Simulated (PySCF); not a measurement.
# benzo[b]selenophene (C₈H₆Se): NMR shifts and electronic excitations in gas and solvents

Aim: compute the NMR shifts and electronic excitations of benzo[b]selenophene (C₈H₆Se) (`c1ccc2[se]ccc2c1`), and see what a dielectric continuum does where one was used.

Programs: PySCF 2.14.0, with density-fitted response routines of our own. Each step states its level of theory. These are calculated values for one molecule, in the gas phase or a continuum, unless marked as measured. Atoms are numbered from 0 throughout.

## Step 1: The starting structure

15 atoms, charge 0, multiplicity 1; geometry from: GFN2-xTB.

Bonds of the start (Å): C0–C1 1.39, C1–C2 1.38, C2–C3 1.39, C3–Se4 1.88, Se4–C5 1.87, C5–C6 1.35, C6–C7 1.43, C7–C8 1.40, C8–C0 1.38, C7–C3 1.41, C0–H9 1.08, C1–H10 1.08, C2–H11 1.08, C5–H12 1.08, C6–H13 1.08, C8–H14 1.08.

## Step 2: Relaxing the molecule at PBE0-D3(BJ)/def2-SVP

What the job is given:

```
{"job": {"xc": "PBE0", "basis": "def2-SVP", "d3": "d3bj", "grid": 1, "kind": "geom"}, "charge": 0, "multiplicity": 1}
C     -1.916499    -0.722302    -0.059602
C     -2.086111     0.646461     0.139604
C     -0.993899     1.484735     0.233749
C      0.276896     0.938800     0.126097
Se     1.921402     1.851704     0.220170
C      2.723859     0.182084    -0.038570
C      1.840807    -0.828573    -0.164217
C      0.466409    -0.443024    -0.076665
C     -0.656000    -1.267110    -0.167748
H     -2.785905    -1.359446    -0.129329
H     -3.082254     1.055590     0.221531
H     -1.120909     2.546670     0.388532
H      3.796378     0.103732    -0.073816
H      2.135395    -1.853187    -0.319286
H     -0.523982    -2.328143    -0.322361
```

What it wrote:

```text
step   0  E = -2708.86954777  max force = 0.010411
step   1  E = -2708.87097171  max force = 0.001541
step   2  E = -2708.87097598  max force = 0.001019
step   3  E = -2708.87098049  max force = 0.000799
step   4  E = -2708.87098261  max force = 0.000233
optimisation converged
```

Run time: 1.7 min. Hardware: 1 thread, shared host.

Step by step:

| step | energy from step 0 (eV) | largest force component (eV/Å) |
| --- | --- | --- |
| 0 | 0.0000 | 0.5354 |
| 1 | -0.0387 | 0.0792 |
| 2 | -0.0389 | 0.0524 |
| 3 | -0.0390 | 0.0411 |
| 4 | -0.0390 | 0.0120 |

Distances of close pairs at the start and the end, largest changes first:

| bond | before (Å) | after (Å) | change (Å) |
| --- | --- | --- | --- |
| C6–H13 | 1.077 | 1.092 | +0.015 |
| C5–H12 | 1.076 | 1.090 | +0.014 |
| C8–H14 | 1.080 | 1.093 | +0.013 |
| C1–H10 | 1.080 | 1.092 | +0.012 |
| C0–H9 | 1.080 | 1.092 | +0.012 |
| C2–H11 | 1.081 | 1.092 | +0.012 |
| C7–C8 | 1.395 | 1.406 | +0.011 |
| C0–C1 | 1.394 | 1.404 | +0.010 |

The end geometry stands in the next job.

| at the end point | value |
| --- | --- |
| point group (found at 0.08 Å tolerance) | Cs |
| rotational constants (GHz, main isotopes) | 2.709, 0.944, 0.700 |
| dipole moment (D) | 0.43 |

## Step 3: Shielding tensors: PBE0/pcSseg-1 in benzene

What the job is given:

```
{"job": {"kind": "nmr", "xc": "PBE0", "basis": "pcSseg-1", "solvent": "benzene", "pop": true}, "charge": 0, "multiplicity": 1}
C     -2.038301    -0.702971    -0.060853
C     -2.209350     0.676546     0.136429
C     -1.110595     1.520808     0.230682
C      0.168808     0.969534     0.125201
Se     1.810177     1.873951     0.215443
C      2.633456     0.215086    -0.034412
C      1.748139    -0.805373    -0.157180
C      0.362959    -0.418948    -0.073062
C     -0.768466    -1.248784    -0.164766
H     -2.915155    -1.350468    -0.132554
H     -3.216375     1.092389     0.217241
H     -1.248082     2.593498     0.384498
H      3.720538     0.143177    -0.068425
H      2.058235    -1.841529    -0.308828
H     -0.637177    -2.322878    -0.318257
```

With the program's defaults for keys left out, this is: GIAO PBE0/pcSseg-1 NMR shielding, non-relativistic, IEF-PCM benzene.

What it wrote:

```text
coarse grid: 63608 points
cycle   1  E = -2709.0228251012  dE =  6.716e-01  |g| = 7.578e-01  |ddm| = 4.356e+00
cycle   2  E = -2709.0043345568  dE =  1.849e-02  |g| = 6.334e-01  |ddm| = 1.041e+00
cycle   3  E = -2709.0615915970  dE = -5.726e-02  |g| = 1.768e-01  |ddm| = 7.551e-01
cycle   4  E = -2709.0691125057  dE = -7.521e-03  |g| = 5.925e-02  |ddm| = 2.715e-01
cycle   5  E = -2709.0700148907  dE = -9.024e-04  |g| = 1.429e-02  |ddm| = 6.374e-02
cycle   6  E = -2709.0700708831  dE = -5.599e-05  |g| = 3.056e-03  |ddm| = 1.897e-02
cycle   7  E = -2709.0700728032  dE = -1.920e-06  |g| = 1.615e-03  |ddm| = 4.347e-03
final grid: 134976 points
cycle   8  E = -2709.0700966282  dE =  1.088e-06  |g| = 2.630e-03  |ddm| = 4.748e-03
cycle   9  E = -2709.0700929809  dE =  3.647e-06  |g| = 4.544e-03  |ddm| = 6.944e-03
cycle  10  E = -2709.0700984217  dE = -5.441e-06  |g| = 3.915e-04  |ddm| = 4.528e-03
cycle  11  E = -2709.0700984609  dE = -3.912e-08  |g| = 3.189e-05  |ddm| = 3.661e-04
cycle  12  E = -2709.0700984610  dE = -1.796e-10  |g| = 1.157e-05  |ddm| = 4.182e-05
converged SCF energy = -2709.0700984610

GIAO shielding tensors (ppm)
atom      isotropic    diamagn.    paramagn.     s11        s22        s33       span
  0 C       54.491     253.491    -199.000    -53.804     40.449    176.829    230.633
  1 C       54.860     253.368    -198.509    -52.360     42.703    174.237    226.597
  2 C       53.651     248.945    -195.294    -52.954     42.709    171.200    224.154
  3 C       32.384     258.888    -226.504    -32.995     -7.586    137.735    170.730
  4 Se    1249.785    2994.917   -1745.132    910.079   1311.586   1527.689    617.610
  5 C       43.468     258.562    -215.095    -52.158     44.136    138.425    190.583
  6 C       51.866     247.052    -195.186    -32.946     53.944    134.600    167.545
  7 C       40.053     254.500    -214.448    -44.262     12.767    151.653    195.915
  8 C       53.548     248.590    -195.042    -47.004     38.767    168.882    215.885
  9 H       23.637      29.267      -5.630     19.528     25.053     26.331      6.803
 10 H       23.731      28.856      -5.125     19.535     24.998     26.659      7.124
 11 H       23.140      29.818      -6.679     17.449     23.201     28.768     11.319
 12 H       23.550      29.493      -5.943     19.965     23.340     27.347      7.382
 13 H       23.730      29.921      -6.191     19.240     23.894     28.056      8.816
 14 H       23.136      30.941      -7.805     18.104     24.080     27.225      9.121
```

Run time: 53 s. Hardware: 1 thread, shared host.

The references, computed at this level on geometries of the same kind, shield at (ppm): 1H TMS 31.25, 13C TMS 184.9, 77Se Me2Se 1793. Their shielding less the atom's gives the shift. The references are single molecules in the same continuum.

| atoms | environment | σ (ppm) | δ (ppm) |
| --- | --- | --- | --- |
| C3 | ring-fusion aromatic carbon | 32.4 | 152.5 |
| C7 | ring-fusion aromatic carbon | 40.1 | 144.8 |
| C5 | aromatic CH next to the ring selenium | 43.5 | 141.4 |
| C6 | aromatic CH | 51.9 | 133.0 |
| C8 | aromatic CH | 53.5 | 131.3 |
| C2 | aromatic CH | 53.7 | 131.2 |
| C0 | aromatic CH | 54.5 | 130.4 |
| C1 | aromatic CH | 54.9 | 130.0 |
| H14 | hydrogen on an aromatic CH | 23.14 | 8.12 |
| H11 | hydrogen on an aromatic CH | 23.14 | 8.12 |
| H12 | hydrogen on an aromatic CH next to the ring selenium | 23.55 | 7.70 |
| H9 | hydrogen on an aromatic CH | 23.64 | 7.62 |
| H13 | hydrogen on an aromatic CH | 23.73 | 7.53 |
| H10 | hydrogen on an aromatic CH | 23.73 | 7.52 |
| Se4 | selenium bonded to 2 C, in a 5-membered ring | 1250 | 544 |

The run also stored atomic charges by several schemes (e):

| atoms | Mulliken | IAO | Hirshfeld | ESP fit |
| --- | --- | --- | --- | --- |
| C0 | -0.09 | -0.16 | -0.06 | 0.02 |
| C1 | -0.10 | -0.16 | -0.05 | -0.32 |
| C2 | -0.01 | -0.16 | -0.06 | -0.07 |
| C3 | -0.33 | -0.16 | -0.04 | -0.22 |
| Se4 | 0.24 | 0.34 | 0.12 | 0.07 |
| C5 | -0.23 | -0.32 | -0.09 | -0.28 |
| C6 | -0.01 | -0.18 | -0.07 | -0.45 |
| C7 | -0.08 | -0.02 | -0.02 | 0.50 |
| C8 | -0.02 | -0.15 | -0.05 | -0.45 |

Mayer bond orders: C0–C1 1.38, C1–C2 1.48, C2–C3 1.37, C3–Se4 1.12, Se4–C5 1.14, C5–C6 1.65, C6–C7 1.17, C7–C8 1.32, C8–C0 1.49, C7–C3 1.24.

Ring of atoms C0, C1, C2, C3, C7, C8: NICS(0) -9.2, NICS(1) -11.6, NICS(1)zz -29.0 ppm (means of both faces).

Ring of atoms C3, Se4, C5, C6, C7: NICS(0) -10.2, NICS(1) -9.7, NICS(1)zz -20.0 ppm (means of both faces).

## Step 4: Shielding tensors: PBE0/pcSseg-1 in chloroform

The job, as its differences from that of step 3:

```diff
@@ -1,2 +1,2 @@
-{"job": {"kind": "nmr", "xc": "PBE0", "basis": "pcSseg-1", "solvent": "benzene", "pop": true}, "charge": 0, "multiplicity": 1}
+{"job": {"kind": "nmr", "xc": "PBE0", "basis": "pcSseg-1", "solvent": "chloroform", "pop": false}, "charge": 0, "multiplicity": 1}
 C     -2.038301    -0.702971    -0.060853
```

Level: GIAO PBE0/pcSseg-1 NMR shielding, non-relativistic, IEF-PCM chloroform.

What it wrote:

```text
coarse grid: 63608 points
cycle   1  E = -2709.0257564499  dE =  6.688e-01  |g| = 7.555e-01  |ddm| = 4.356e+00
cycle   2  E = -2709.0116946005  dE =  1.406e-02  |g| = 6.192e-01  |ddm| = 9.937e-01
cycle   3  E = -2709.0654396431  dE = -5.375e-02  |g| = 1.609e-01  |ddm| = 7.017e-01
cycle   4  E = -2709.0713860582  dE = -5.946e-03  |g| = 5.070e-02  |ddm| = 2.366e-01
cycle   5  E = -2709.0720404949  dE = -6.544e-04  |g| = 1.236e-02  |ddm| = 5.317e-02
cycle   6  E = -2709.0720811461  dE = -4.065e-05  |g| = 2.698e-03  |ddm| = 1.607e-02
cycle   7  E = -2709.0720826797  dE = -1.534e-06  |g| = 1.401e-03  |ddm| = 3.776e-03
final grid: 134976 points
cycle   8  E = -2709.0721069171  dE =  7.409e-07  |g| = 2.227e-03  |ddm| = 4.212e-03
cycle   9  E = -2709.0721045288  dE =  2.388e-06  |g| = 3.740e-03  |ddm| = 5.674e-03
cycle  10  E = -2709.0721082007  dE = -3.672e-06  |g| = 3.156e-04  |ddm| = 3.643e-03
cycle  11  E = -2709.0721082261  dE = -2.544e-08  |g| = 2.400e-05  |ddm| = 2.914e-04
cycle  12  E = -2709.0721082262  dE = -1.073e-10  |g| = 8.608e-06  |ddm| = 3.227e-05
converged SCF energy = -2709.0721082262

GIAO shielding tensors (ppm)
atom      isotropic    diamagn.    paramagn.     s11        s22        s33       span
  0 C       54.260     253.491    -199.230    -54.131     39.621    177.291    231.422
  1 C       54.656     253.362    -198.706    -52.604     41.882    174.690    227.294
  2 C       53.407     248.695    -195.289    -53.181     41.671    171.729    224.910
  3 C       32.585     259.001    -226.416    -32.887     -7.081    137.723    170.611
  4 Se    1254.284    2994.822   -1740.539    920.281   1310.770   1531.799    611.518
  5 C       43.043     258.550    -215.506    -52.377     43.060    138.447    190.824
  6 C       51.537     246.821    -195.285    -33.530     53.168    134.972    168.502
  7 C       40.047     254.659    -214.612    -44.315     12.816    151.640    195.956
  8 C       53.393     248.334    -194.941    -47.044     37.828    169.396    216.440
  9 H       23.561      29.240      -5.678     19.443     24.997     26.244      6.800
 10 H       23.654      28.831      -5.177     19.447     24.944     26.571      7.124
 11 H       23.049      29.744      -6.695     17.332     23.144     28.670     11.338
 12 H       23.446      29.421      -5.974     19.818     23.253     27.268      7.450
 13 H       23.640      29.837      -6.197     19.119     23.825     27.977      8.858
 14 H       23.053      30.866      -7.813     17.995     24.040     27.124      9.129
```

It took 52 s on 1 thread, shared host.

In short: δ C3 152.6, C7 145.1, C5 142.1, C6 133.6, H11 8.20, H14 8.19 ppm.

(Continued in part 2 of 2.)
